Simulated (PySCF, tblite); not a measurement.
# C₄H₉AsGeS: geometry, infrared bands and NMR shifts

What infrared bands and NMR shifts should C₄H₉AsGeS (`CC#[C][Ge@H]([AsH2])[S]C`) show?

Programs: tblite 0.8.0 and PySCF 2.14.0, with density-fitted response routines of our own. Each step states its level of theory. These are calculated values for one molecule in the gas phase, unless marked as measured. Atoms are numbered from 0 throughout.

**1. Starting geometry**

16 atoms, charge 0, multiplicity 1; geometry from: force field or distance geometry start.

Bonds of the start (Å): C0–C1 1.48, C1–C2 1.20, C2–Ge3 1.92, Ge3–As4 2.41, Ge3–S5 2.23, S5–C6 1.80, C0–H7 1.13, C0–H8 1.10, C0–H9 1.11, Ge3–H10 1.52, As4–H11 1.58, As4–H12 1.56, C6–H13 1.09, C6–H14 1.10, C6–H15 1.13.

**2. Optimising the geometry with GFN2-xTB**

Job settings and geometry (Å):

```
{"job": {"kind": "relax", "xc": "GFN2-xTB", "basis": "xTB"}, "charge": 0, "multiplicity": 1}
C      3.941200    -0.038500     0.178500
C      2.467700     0.079300     0.100900
C      1.274700     0.163000     0.050300
Ge    -0.639500     0.322500    -0.036000
As    -1.303700     2.342100     1.095800
S     -1.572300    -1.352800     1.097100
C     -3.021200    -1.897600     0.182200
H      4.312400     0.260300     1.203900
H      4.218100    -1.093000     0.017500
H      4.364300     0.656100    -0.570600
H     -1.048400     0.279200    -1.502800
H     -2.740600     2.803100     0.632200
H     -0.262600     3.449200     0.765200
H     -3.192400    -1.240500    -0.664500
H     -2.904500    -2.934500    -0.171100
H     -3.900900    -1.789100     0.877500
```

Command:

```sh
OMP_NUM_THREADS=1 python probes_run.py task.json out
```

One launch serves the whole session: the jobs run in the order shown.

The log of the run:

```text
step      E/eV     max force
  0    -561.00998    2.112
  1    -561.14285    3.503
  2    -561.38989    1.628
  3    -561.55431    1.064
  4    -561.69153    0.960
  5    -561.75295    0.636
  6    -561.79708    0.415
  7    -561.81689    0.371
  8    -561.82787    0.324
  9    -561.83786    0.251
 10    -561.84887    0.307
 11    -561.85877    0.277
 12    -561.86727    0.202
 13    -561.87423    0.274
 14    -561.88166    0.305
 15    -561.89201    0.410
 16    -561.90249    0.353
 17    -561.90910    0.198
 18    -561.91293    0.170
 19    -561.91659    0.175
 20    -561.92066    0.209
 21    -561.92406    0.182
 22    -561.92609    0.102
 23    -561.92742    0.093
 24    -561.92895    0.133
 25    -561.93093    0.135
 26    -561.93271    0.106
 27    -561.93379    0.082
 28    -561.93438    0.069
 29    -561.93485    0.057
 30    -561.93530    0.064
 31    -561.93567    0.048
 32    -561.93594    0.041
 33    -561.93617    0.040
 34    -561.93640    0.046
 35    -561.93668    0.056
 36    -561.93703    0.058
 37    -561.93738    0.048
 38    -561.93764    0.035
 39    -561.93782    0.037
 40    -561.93801    0.041
 41    -561.93826    0.042
 42    -561.93857    0.047
 43    -561.93890    0.043
 44    -561.93926    0.048
 45    -561.93976    0.063
 46    -561.94051    0.083
 47    -561.94149    0.082
 48    -561.94236    0.061
 49    -561.94292    0.047
 50    -561.94343    0.071
 51    -561.94431    0.102
 52    -561.94586    0.128
 53    -561.94806    0.155
 54    -561.95045    0.140
 55    -561.95282    0.112
 56    -561.95471    0.119
 57    -561.95256    0.393
 58    -561.95791    0.120
 59    -561.95960    0.096
 60    -561.96139    0.322
 61    -561.96498    0.083
 62    -561.96661    0.086
 63    -561.96404    0.369
 64    -561.96928    0.083
 65    -561.97047    0.080
 66    -561.97277    0.185
 67    -561.97432    0.060
 68    -561.97511    0.064
 69    -561.97608    0.087
 70    -561.97667    0.097
 71    -561.97763    0.099
 72    -561.97871    0.090
 73    -561.97993    0.082
 74    -561.98111    0.073
 75    -561.98220    0.066
 76    -561.98313    0.062
 77    -561.98387    0.054
 78    -561.98443    0.054
 79    -561.98493    0.054
 80    -561.98550    0.062
 81    -561.98613    0.077
 82    -561.98706    0.102
 83    -561.98849    0.093
 84    -561.99029    0.068
 85    -561.99133    0.064
 86    -561.99215    0.055
 87    -561.99268    0.047
 88    -561.99325    0.050
 89    -561.99388    0.057
 90    -561.99448    0.056
 91    -561.99506    0.063
 92    -561.99567    0.065
 93    -561.99625    0.060
 94    -561.99669    0.052
 95    -561.99699    0.047
 96    -561.99734    0.051
 97    -561.99800    0.080
 98    -561.99888    0.093
 99    -561.99964    0.072
100    -562.00008    0.045
101    -562.00034    0.038
102    -562.00054    0.039
103    -562.00074    0.039
104    -562.00090    0.028
105    -562.00104    0.049
106    -562.00120    0.127
107    -562.00143    0.056
108    -562.00192    0.053
109    -562.00241    0.058
110    -562.00299    0.041
111    -562.00358    0.044
112    -562.00409    0.041
113    -562.00436    0.032
114    -562.00448    0.028
115    -562.00460    0.021
116    -562.00475    0.028
117    -562.00493    0.027
118    -562.00507    0.028
119    -562.00518    0.025
120    -562.00526    0.030
121    -562.00537    0.033
122    -562.00546    0.031
123    -562.00555    0.028
124    -562.00565    0.024
125    -562.00579    0.025
126    -562.00597    0.038
127    -562.00620    0.047
128    -562.00647    0.044
129    -562.00670    0.031
130    -562.00683    0.047
131    -562.00691    0.035
132    -562.00706    0.027
133    -562.00718    0.035
134    -562.00750    0.048
135    -562.00790    0.051
136    -562.00842    0.099
137    -562.00917    0.065
138    -562.01048    0.070
139    -562.01062    0.208
140    -562.01269    0.084
141    -562.01373    0.061
142    -562.01468    0.172
143    -562.01563    0.079
144    -562.01622    0.052
145    -562.01715    0.050
146    -562.01785    0.059
147    -562.01869    0.064
148    -562.01941    0.076
149    -562.01997    0.062
150    -562.02026    0.087
151    -562.02078    0.055
152    -562.02117    0.057
153    -562.02151    0.037
154    -562.02170    0.024
155    -562.02183    0.031
156    -562.02193    0.020
157    -562.02200    0.020
158    -562.02209    0.017
159    -562.02214    0.014
160    -562.02216    0.015
161    -562.02218    0.017
162    -562.02220    0.016
163    -562.02222    0.013
164    -562.02224    0.010
165    -562.02226    0.015
166    -562.02229    0.016
167    -562.02232    0.020
168    -562.02235    0.019
169    -562.02238    0.013
170    -562.02242    0.016
171    -562.02247    0.020
172    -562.02254    0.021
173    -562.02262    0.024
174    -562.02269    0.025
175    -562.02273    0.034
176    -562.02281    0.020
177    -562.02286    0.018
178    -562.02295    0.021
179    -562.02300    0.023
180    -562.02309    0.022
181    -562.02320    0.027
182    -562.02322    0.059
183    -562.02340    0.032
184    -562.02350    0.024
185    -562.02356    0.093
186    -562.02377    0.029
187    -562.02388    0.029
188    -562.02011    0.323
189    -562.02406    0.018
190    -562.02417    0.017
191    -562.02446    0.104
192    -562.02471    0.038
193    -562.02501    0.057
194    -562.02533    0.080
195    -562.02592    0.050
196    -562.02605    0.199
197    -562.02766    0.099
198    -562.02870    0.038
199    -562.02480    0.344
200    -562.02936    0.031
201    -562.02976    0.032
202    -562.02648    0.340
203    -562.03053    0.025
204    -562.03090    0.023
205    -562.02871    0.267
206    -562.03129    0.015
207    -562.03149    0.017
208    -562.03139    0.117
209    -562.03180    0.033
210    -562.03191    0.028
211    -562.03202    0.079
212    -562.03229    0.054
213    -562.03244    0.028
214    -562.03272    0.032
215    -562.03282    0.033
216    -562.03291    0.045
217    -562.03303    0.028
218    -562.03313    0.025
219    -562.03318    0.023
220    -562.03330    0.021
221    -562.03338    0.019
222    -562.03347    0.020
223    -562.03361    0.027
224    -562.03373    0.026
225    -562.03389    0.038
226    -562.03408    0.040
227    -562.03431    0.037
228    -562.03469    0.053
229    -562.03509    0.056
230    -562.03587    0.059
231    -562.03646    0.066
232    -562.03662    0.139
233    -562.03783    0.071
234    -562.03851    0.061
235    -562.03913    0.095
236    -562.03981    0.042
237    -562.04020    0.036
238    -562.04103    0.042
239    -562.04128    0.035
240    -562.04150    0.065
241    -562.04175    0.056
242    -562.04194    0.047
243    -562.04215    0.051
244    -562.04234    0.020
245    -562.04239    0.015
246    -562.04243    0.013
247    -562.04245    0.011
248    -562.04247    0.009
```

Relaxation path: (not every step is listed)

```csv
step,energy from step 0 (eV),largest force (eV/Å)
0,0.0000,2.1116
1,-0.1329,3.5031
2,-0.3799,1.6281
3,-0.5443,1.0643
4,-0.6815,0.9603
5,-0.7430,0.6356
6,-0.7871,0.4154
7,-0.8069,0.3709
8,-0.8179,0.3236
31,-0.9257,0.0483
54,-0.9405,0.1404
77,-0.9739,0.0544
100,-0.9901,0.0448
123,-0.9956,0.0277
146,-1.0079,0.0594
169,-1.0124,0.0127
192,-1.0147,0.0377
215,-1.0228,0.0328
238,-1.0310,0.0418
243,-1.0322,0.0505
244,-1.0324,0.0195
245,-1.0324,0.0149
246,-1.0324,0.0132
247,-1.0325,0.0106
248,-1.0325,0.0088
```

Close pairs (by a distance rule), those that changed most:

```csv
bond,before (Å),after (Å),change (Å)
As4–H11,1.579,1.503,-0.075
As4–H12,1.555,1.498,-0.058
C0–H7,1.131,1.090,-0.041
C6–H15,1.127,1.088,-0.039
C0–C1,1.480,1.447,-0.034
S5–C6,1.798,1.825,+0.027
C6–H14,1.102,1.085,-0.017
C0–H9,1.106,1.090,-0.016
```

The next job starts from the end point, and lists it.

**3. Harmonic vibrations with GFN2-xTB**

Job settings and geometry (Å):

```
{"job": {"kind": "ir", "xc": "GFN2-xTB", "basis": "xTB"}, "charge": 0, "multiplicity": 1}
C      3.580816    -0.251033     0.550448
C      2.231577     0.043832     0.119808
C      1.116578     0.309370    -0.257860
Ge    -0.706082     0.603035    -0.769465
As    -1.836349     1.918722     0.920100
S     -1.645430    -1.414782    -1.033577
C     -2.314866    -1.621061     0.651223
H      3.733329     0.103461     1.569725
H      3.751655    -1.326902     0.518557
H      4.297445     0.239550    -0.107736
H     -0.605950     1.171652    -2.189218
H     -3.025398     2.093295     0.017050
H     -1.232890     3.165865     0.351436
H     -3.109128    -0.894263     0.825676
H     -2.720294    -2.626058     0.701919
H     -1.522613    -1.505740     1.387987
```

The log of the run:

```text
mode    cm-1     km/mol
  1      12.8      2.19
  2      23.5      0.05
  3      41.9      0.36
  4      63.3      2.14
  5      87.0      1.46
  6      94.2      3.16
  7     147.5      2.30
  8     167.6      7.73
  9     188.0     10.58
 10     213.2     20.29
 11     239.3      2.02
 12     310.6      2.17
 13     323.9      7.04
 14     364.3     30.49
 15     399.1     50.02
 16     570.4    156.90
 17     628.0     94.82
 18     630.4     57.57
 19     661.3    238.68
 20     713.4      5.71
 21     942.0      0.38
 22     952.3      1.07
 23    1003.9    125.45
 24    1014.4      6.07
 25    1017.0      3.96
 26    1054.8      0.32
 27    1316.0      2.21
 28    1381.8      1.84
 29    1439.8      9.67
 30    1448.8      6.16
 31    1450.3      7.41
 32    1458.6      9.32
 33    1755.4    459.00
 34    1901.3    607.57
 35    1938.6    550.55
 36    2292.3    167.37
 37    2957.5     21.20
 38    2994.3      8.51
 39    3003.2     17.70
 40    3004.6     15.18
 41    3010.6     24.20
 42    3055.2      3.79
```

The strongest bands and the atoms that carry them (share of the mass-weighted mode):

```csv
cm⁻¹,km/mol,atoms
570,156.9,"H10 71 %, H12 15 %"
628,94.8,"H11 61 %, H10 31 %"
661,238.7,"H10 78 %, H11 15 %"
1004,125.5,"H11 50 %, H12 49 %"
1755,459.0,H10 98 %
1901,607.6,H11 97 %
1939,550.5,H12 97 %
2292,167.4,"C1 55 %, C2 44 %"
```

**4. NMR shieldings: PBE0/pcSseg-1**

The job, as its differences from that of step 3:

```diff
@@ -1,2 +1,2 @@
-{"job": {"kind": "ir", "xc": "GFN2-xTB", "basis": "xTB"}, "charge": 0, "multiplicity": 1}
+{"job": {"kind": "nmr", "xc": "PBE0", "basis": "pcSseg-1"}, "charge": 0, "multiplicity": 1}
 C      3.580816    -0.251033     0.550448
```

Method: GIAO PBE0/pcSseg-1 NMR shielding, non-relativistic, gas phase.

The log of the run:

```text
coarse grid: 64032 points
cycle   1  E = -4867.4192005692  dE = -9.126e-01  |g| = 1.166e+00  |ddm| = 4.267e+00
cycle   2  E = -4867.3792499886  dE =  3.995e-02  |g| = 1.128e+00  |ddm| = 1.598e+00
cycle   3  E = -4867.5224505734  dE = -1.432e-01  |g| = 1.622e-01  |ddm| = 1.050e+00
cycle   4  E = -4867.5267213903  dE = -4.271e-03  |g| = 4.131e-02  |ddm| = 2.155e-01
cycle   5  E = -4867.5270450492  dE = -3.237e-04  |g| = 7.470e-03  |ddm| = 5.208e-02
cycle   6  E = -4867.5270559909  dE = -1.094e-05  |g| = 3.495e-03  |ddm| = 1.296e-02
cycle   7  E = -4867.5270584300  dE = -2.439e-06  |g| = 1.593e-03  |ddm| = 3.745e-03
final grid: 131040 points
cycle   8  E = -4867.5270205269  dE =  2.403e-06  |g| = 3.518e-03  |ddm| = 4.325e-03
cycle   9  E = -4867.5270071238  dE =  1.340e-05  |g| = 8.107e-03  |ddm| = 8.069e-03
cycle  10  E = -4867.5270236114  dE = -1.649e-05  |g| = 3.087e-04  |ddm| = 5.706e-03
cycle  11  E = -4867.5270236316  dE = -2.012e-08  |g| = 2.822e-05  |ddm| = 3.698e-04
cycle  12  E = -4867.5270236317  dE = -1.610e-10  |g| = 6.722e-06  |ddm| = 3.929e-05
converged SCF energy = -4867.5270236317

GIAO shielding tensors (ppm)
atom      isotropic    diamagn.    paramagn.     s11        s22        s33       span
  0 C      180.840     252.079     -71.238    172.284    172.585    197.652     25.367
  1 C       73.692     273.387    -199.695    -20.454    -14.212    255.741    276.195
  2 C       98.618     272.048    -173.430      3.827     17.361    274.665    270.837
  3 Ge    1387.653    2756.011   -1368.359   1261.244   1380.976   1520.738    259.494
  4 As    1962.031    2876.879    -914.849   1793.502   1996.816   2095.773    302.271
  5 S      643.146    1057.859    -414.714    585.198    593.585    750.654    165.456
  6 C      170.747     251.080     -80.333    159.628    167.986    184.626     24.998
  7 H       29.690      28.984       0.706     24.362     28.312     36.395     12.032
  8 H       29.627      29.237       0.390     24.265     28.177     36.440     12.175
  9 H       29.660      26.717       2.944     24.367     27.762     36.852     12.485
 10 H       25.834      28.423      -2.589     19.468     20.036     37.999     18.530
 11 H       29.767      29.107       0.660     21.667     24.886     42.748     21.081
 12 H       29.710      29.066       0.644     21.904     24.595     42.632     20.728
 13 H       29.700      30.290      -0.590     23.476     29.651     35.972     12.496
 14 H       29.610      28.680       0.930     23.582     26.283     38.966     15.384
 15 H       29.422      31.866      -2.444     24.232     28.271     35.762     11.530
```

Wall time 74 s (1 thread of Arm Neoverse V1, shared host); peak memory 1.1 GiB.

The references, computed at this level on geometries of the same kind, shield at (ppm): 1H TMS 31.72, 13C TMS 186.9, 33S CS2 504, 73Ge GeMe4 1331, 75As AsH3 1989. Their shielding less the atom's gives the shift. The references are single molecules in the gas phase. Shifts against hydride references such as AlH4− lie on their own scale. Atoms listed in one row are averaged.

```csv
atoms,environment,σ (ppm),δ (ppm)
C1,alkyne carbon,73.7,113.2
C2,alkyne carbon,98.6,88.3
C6,methyl carbon bonded to S,170.7,16.2
C0,propargylic methyl carbon,180.8,6.1
H10,"hydrogen on a germanium bonded to C, As, S",25.83,5.88
"H13, H14, H15",hydrogen on a methyl carbon bonded to S,29.58,2.14
"H7, H8, H9",hydrogen on a propargylic methyl carbon,29.66,2.06
"H11, H12",hydrogen on an arsenic bonded to Ge,29.74,1.98
Ge3,"germanium bonded to C, As, S, H",1388,-57
As4,"arsenic bonded to Ge, 2 H",1962,27
S5,"sulfur bonded to C, Ge",643,-139
```

The run also stored atomic charges by several schemes (e):

| atoms | Mulliken | IAO | Hirshfeld | ESP fit |
| --- | --- | --- | --- | --- |
| C0 | -0.16 | -0.44 | -0.09 | -0.52 |
| C1 | -0.31 | 0.00 | -0.03 | 0.15 |
| C2 | -0.33 | -0.36 | -0.20 | -0.29 |
| Ge3 | 0.51 | 0.55 | 0.29 | 0.22 |
| As4 | -0.23 | -0.01 | 0.07 | -0.13 |
| S5 | -0.22 | -0.15 | -0.11 | -0.18 |
| C6 | -0.39 | -0.49 | -0.12 | -0.57 |

Mayer bond orders: C0–C1 1.16, C1–C2 2.82, C2–Ge3 0.81, Ge3–As4 0.97, Ge3–S5 1.02, S5–C6 0.98.

**5. What came out**

| quantity | value |
| --- | --- |
| strongest single infrared mode (GFN2-xTB) | 1901 cm⁻¹, 608 km/mol |
| zero-point energy (GFN2-xTB) | 66.2 kcal/mol |
| 13C shifts against TMS (PBE0/pcSseg-1) | 113.2, 88.3, 16.2, 6.1 ppm |
| 1H shifts against TMS (PBE0/pcSseg-1, means over atoms taken as alike) | 5.88, 2.14, 2.06, 1.98 ppm |
| 73Ge shifts against GeMe4 (PBE0/pcSseg-1) | -57 ppm |
| 75As shifts against AsH3 (PBE0/pcSseg-1) | 27 ppm |
| 33S shifts against CS2 (PBE0/pcSseg-1) | -139 ppm |

**Reading.** Over 248 steps the energy fell by 1.032 eV; of the close pairs, As4–H11 changed most, 1.579 to 1.503 Å. No mode is imaginary among the 42: a minimum at this level. The strongest single mode, at 1901 cm⁻¹, moves mainly H11. Unscaled tight-binding wavenumbers are off by several per cent, some by more. Its intensities can rank the bands wrongly. At PBE0/pcSseg-1: The widest tensor belongs to As4: span 302 ppm, with a paramagnetic part of -915 ppm. Spin-orbit coupling is left out, which matters for shieldings and couplings at and beside the heavy atoms.
